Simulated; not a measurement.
**Ag²⁺ in [Ar] 3d10 4s1.75 4p6 4d9 4f0.25: an all-electron calculation**

Wanted: eigenvalues, radial structure and energy terms of the silver ion Ag2+.

Method: Dirac Kohn-Sham, PBE, spin-unpolarised, spherical densities, finite nucleus; open shells fill j = l - 1/2 first. Code: a radial shooting solver on a logarithmic mesh, Libxc functionals.

### Step 1. Starting point

| Item | Value |
| --- | --- |
| element | silver (Z = 47) |
| charge | +2 |
| electrons | 45 |
| configuration | [Ar] 3d10 4s1.75 4p6 4d9 4f0.25 |
| nuclear rms radius | 4.5454 fm |

In the logs a row gives level, spin channel, occupation and eigenvalue; Etot, Ekin, Encl (electron-nucleus), Eh (Hartree) and Exc are energies, all in hartree; err is the last residual, it the number of iterations.

### Step 2. The run

The run's settings:

```text
Z 47
configuration [Ar] 3d10 4s1.75 4p6 4d9 4f0.25 5s0 5p0
relativity Dirac
functional pbe,pbe
spin unpolarised
j_filling energy
nucleus finite rms 4.5454 fm
c 137.035999084
```

Log:

```text
1s1/2   1   2.0000        -931.26993791
2s1/2   1   2.0000        -137.91184278
2p1/2   1   2.0000        -128.23106323
2p3/2   1   4.0000        -121.78769154
3s1/2   1   2.0000         -26.07836614
3p1/2   1   2.0000         -22.22691184
3p3/2   1   4.0000         -21.08960490
3d3/2   1   4.0000         -14.27163458
3d5/2   1   6.0000         -14.04260068
4s1/2   1   1.7500          -4.43638558
4p1/2   1   2.0000          -3.21881158
4p3/2   1   4.0000          -3.02881571
4d3/2   1   4.0000          -1.17532196
4d5/2   1   5.0000          -1.15196221
4f5/2   1   0.2500          -0.18609989
4f7/2   1   0.0000          -0.18609313
5s1/2   1   0.0000          -0.82070155
5p1/2   1   0.0000          -0.58721692
5p3/2   1   0.0000          -0.56970122
Etot -5314.990649499694
Ekin 5562.062870118247
Encl -12847.55398313869
Eh 2119.1133025943973
Exc -148.61283907364754
err 4.46946283979032e-09
it 16
```

### Step 3. Shells

From the orbitals of this run (lengths in bohr):

```
level  occupation  energy (eV)      <r>  outermost maximum (interpolated)  90 % within  nodes
1s1/2           2       -25341  0.03111                            0.0202       0.0558      0
2s1/2           2      -3752.8   0.1345                             0.114        0.208      1
2p1/2           2      -3489.3   0.1141                            0.0882        0.187      0
2p3/2           4      -3314.0   0.1192                            0.0924        0.194      0
3s1/2           2      -709.63   0.3683                             0.333        0.543      2
3p1/2           2      -604.83   0.3600                             0.319        0.543      1
3p3/2           4      -573.88   0.3709                             0.329        0.558      1
3d3/2           4      -388.35   0.3437                             0.272        0.544      0
3d5/2           6      -382.12   0.3472                             0.275        0.549      0
4s1/2        1.75      -120.72   0.9081                             0.822         1.32      3
4p1/2           2      -87.588   0.9715                             0.858         1.43      2
4p3/2           4      -82.418    1.001                             0.883         1.48      2
4d3/2           4      -31.982    1.279                              1.01         2.01      1
4d5/2           5      -31.346    1.295                              1.02         2.03      1
5s1/2           0      -22.332    2.488                              2.18         3.62      4
5p1/2           0      -15.979    2.965                              2.57         4.35      3
5p3/2           0      -15.502    3.048                              2.65         4.47      3
4f5/2        0.25       -5.064    6.667                              6.13         9.77      0
4f7/2           0       -5.064    6.667                              6.13         9.77      0
```

The radial density on a logarithmic grid:

```
r (bohr)  4πr²ρ (e/bohr)
 0.00146           2.455
 0.00235           5.483
 0.00376           11.65
 0.00603           22.85
 0.00967           39.47
  0.0155           55.98
  0.0249           60.18
  0.0398           52.53
  0.0639           61.84
   0.102           75.51
   0.164           53.38
   0.263           59.76
   0.422           38.73
   0.677           16.70
    1.08           16.00
    1.74           4.312
    2.79          0.3956
    4.47         0.03889
    7.17         0.03970
```

Radial Coulomb (F) and exchange (G) integrals, eV:

```
integral        shells  value
      F0  4f5/2, 4f5/2  3.677
      F2  4f5/2, 4f5/2  1.984
      F4  4f5/2, 4f5/2  1.309
      F6  4f5/2, 4f5/2  0.964
      F0  4f5/2, 4d5/2  4.701
      F2  4f5/2, 4d5/2  0.461
      F4  4f5/2, 4d5/2  0.139
      G1  4f5/2, 4d5/2  0.167
      G3  4f5/2, 4d5/2  0.093
      G5  4f5/2, 4d5/2  0.063
```

X-ray form factor f at sin θ/λ (1/Å): 0.05: 44.32, 0.15: 40.52, 0.25: 35.14, 0.4: 27.78, 0.6: 21.63, 1: 15.30, 1.5: 9.69.

### Step 4. What came out

```
                        quantity                   value
                    total energy     -5314.99065 hartree
exchange-correlation share of it                  2.80 %
                            −T/E                  1.0465
          highest occupied level        4f5/2, -5.064 eV
    most extended occupied level  4f5/2, <r> = 6.67 bohr
 radius at density 0.001 e/bohr³               3.29 bohr
    maxima of the radial density                       5
```

4 principal shells are occupied and 5 maxima appear in the radial density. Relativity lifts −T/E to 1.046. This is not the tabulated ground configuration, so its levels and sizes aren't those of the ground state, and no measured value stands beside it.

The run behind this took 0.1 s of wall time on one thread (processor not recorded).
